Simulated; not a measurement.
**SrLi2SnS4: a trial structure relaxed**

Aim: relax SrLi2SnS4 from this start, TmBi2IO4 type (P4/mmm, No. 123), and see where it ends.

Computed with an electronic-structure code (DFT PBE, scalar-relativistic, plane waves, PAW, unless a step's input says otherwise).

## 1. The system as given

It takes space group P4/mmm (No. 123, tetragonal). Conventional cell: a = 4.085 Å, b = 4.085 Å, c = 10.051 Å, α = 90.00°, β = 90.00°, γ = 90.00°. Li (site symmetry 4mm) has 4 S at 2.37 Å as nearest neighbours. Sr (site symmetry 4/mmm) has 8 S at 2.47 Å as nearest neighbours. Sn (site symmetry 4/mmm) has 8 Li at 3.78 Å and 4 Sn at 4.09 Å and 8 S at 4.17 Å as nearest neighbours. S (site symmetry 2mm) has 2 Li at 2.37 Å and 2 Sr at 2.47 Å as nearest neighbours.

Structure file:

```xyz
8
Lattice="4.0853 0.0000 0.0000 0.0000 4.0853 0.0000 0.0000 0.0000 10.0512" Properties=species:S:1:pos:R:3 pbc="T T T"
Li    2.0426    2.0426    7.4610
Li    2.0426    2.0426    2.5902
Sr    0.0000    0.0000    0.0000
Sn    0.0000    0.0000    5.0256
S     2.0426    0.0000    8.6641
S     0.0000    2.0426    8.6641
S     2.0426    0.0000    1.3871
S     0.0000    2.0426    1.3871
```

This is candidate A: TmBi2IO4 type (P4/mmm, No. 123).

## 2. Quick check of gap, pressure and forces (candidate A)

File input.yaml:

```yaml
crystal:
  lattice:
    - [4.0852765023, 0.0, 0.0]
    - [0.0, 4.0852765023, 0.0]
    - [0.0, 0.0, 10.0511773029]
  atoms:
    - { symbol: Li, position: [0.5, 0.5, 0.7423] }
    - { symbol: Li, position: [0.5, 0.5, 0.2577] }
    - { symbol: Sr, position: [0.0, 0.0, 0.0] }
    - { symbol: Sn, position: [0.0, 0.0, 0.5] }
    - { symbol: S, position: [0.5, 0.0, 0.862] }
    - { symbol: S, position: [0.0, 0.5, 0.862] }
    - { symbol: S, position: [0.5, 0.0, 0.138] }
    - { symbol: S, position: [0.0, 0.5, 0.138] }
basis:
  ecutwfc: 420
kpoints:
  mp_grid: { grid: [4, 4, 2] }
hamiltonian:
  xc: pbe
scf:
  occupations: { method: gaussian, width: 0.1 }
  lower_state_search: "off"
output:
  forces: true
  stress: true
  eigenvalues: true
```

The run is started by

```sh
$ dft run input.yaml --threads 1 --pin off --max-ram 2560MiB --backend cpu --events-out ev --progress --plain --runs-dir out
```

What it wrote (excerpt; [...] marks lines left out):

```text
Warning: RAYON_NUM_THREADS=1 ignored (pool sized by the plan → 1); use --threads N
[...]
Pseudopotentials: kind: paw
Pseudopotential: Li, paw, valence charge 3, recommended cutoff 420 eV (normal), Li.paw
Pseudopotential: Sr, paw, valence charge 10, recommended cutoff 420 eV (normal), Sr.paw
Pseudopotential: Sn, paw, valence charge 14, recommended cutoff 420 eV (normal), Sn.paw
Pseudopotential: S, paw, valence charge 6, recommended cutoff 420 eV (normal), S.paw
Functional definition: PBE
[...]
Crystal: 8 atoms, lattice volume = 167.749 Å³
Basis set: ecut = 420 eV, 3297 PW (Γ), exchange–correlation on 60×60×144 points (8 copies of the dense FFT grid, shifted against one another)
[...]
Entropy (-TS):   -0.044149 eV (-5.519 meV/atom)
Fermi energy:    6.186341 eV
[...]
--- Forces (eV/Å), atoms counted from 1 ---
  atom   1  Li     0.00000000     0.00000000    -0.39666136
  atom   2  Li    -0.00000000     0.00000000     0.39666136
  atom   3  Sr    -0.00000000     0.00000000     0.00000000
  atom   4  Sn     0.00000000     0.00000000     0.00000000
  atom   5  S      0.00000000     0.00000000    -4.20065045
  atom   6  S      0.00000000     0.00000000    -4.20065045
  atom   7  S     -0.00000000     0.00000000     4.20065045
  atom   8  S     -0.00000000     0.00000000     4.20065045
[...]
--- Stress (GPa, compression-positive) ---
       20.627902      -0.000000      -0.000000
       -0.000000      20.627902      -0.000000
       -0.000000      -0.000000      19.956316
  P = ⅓ Tr σ = 20.4040 GPa (204.040 kbar)
--- Band table (eV; the first three rows and the last of 12) ---
[...]
```

Run time: 5.3 s. Hardware: 1 thread of Arm Neoverse V2, shared host; peak memory 0.41 GiB.

Read-out: pressure 20.4 GPa, largest force 4.20 eV/Å, gap on this mesh none (metal). With stress or forces this large, a rough relaxation on a coarse mesh goes ahead of the careful one.

[end of part 1 of 3]
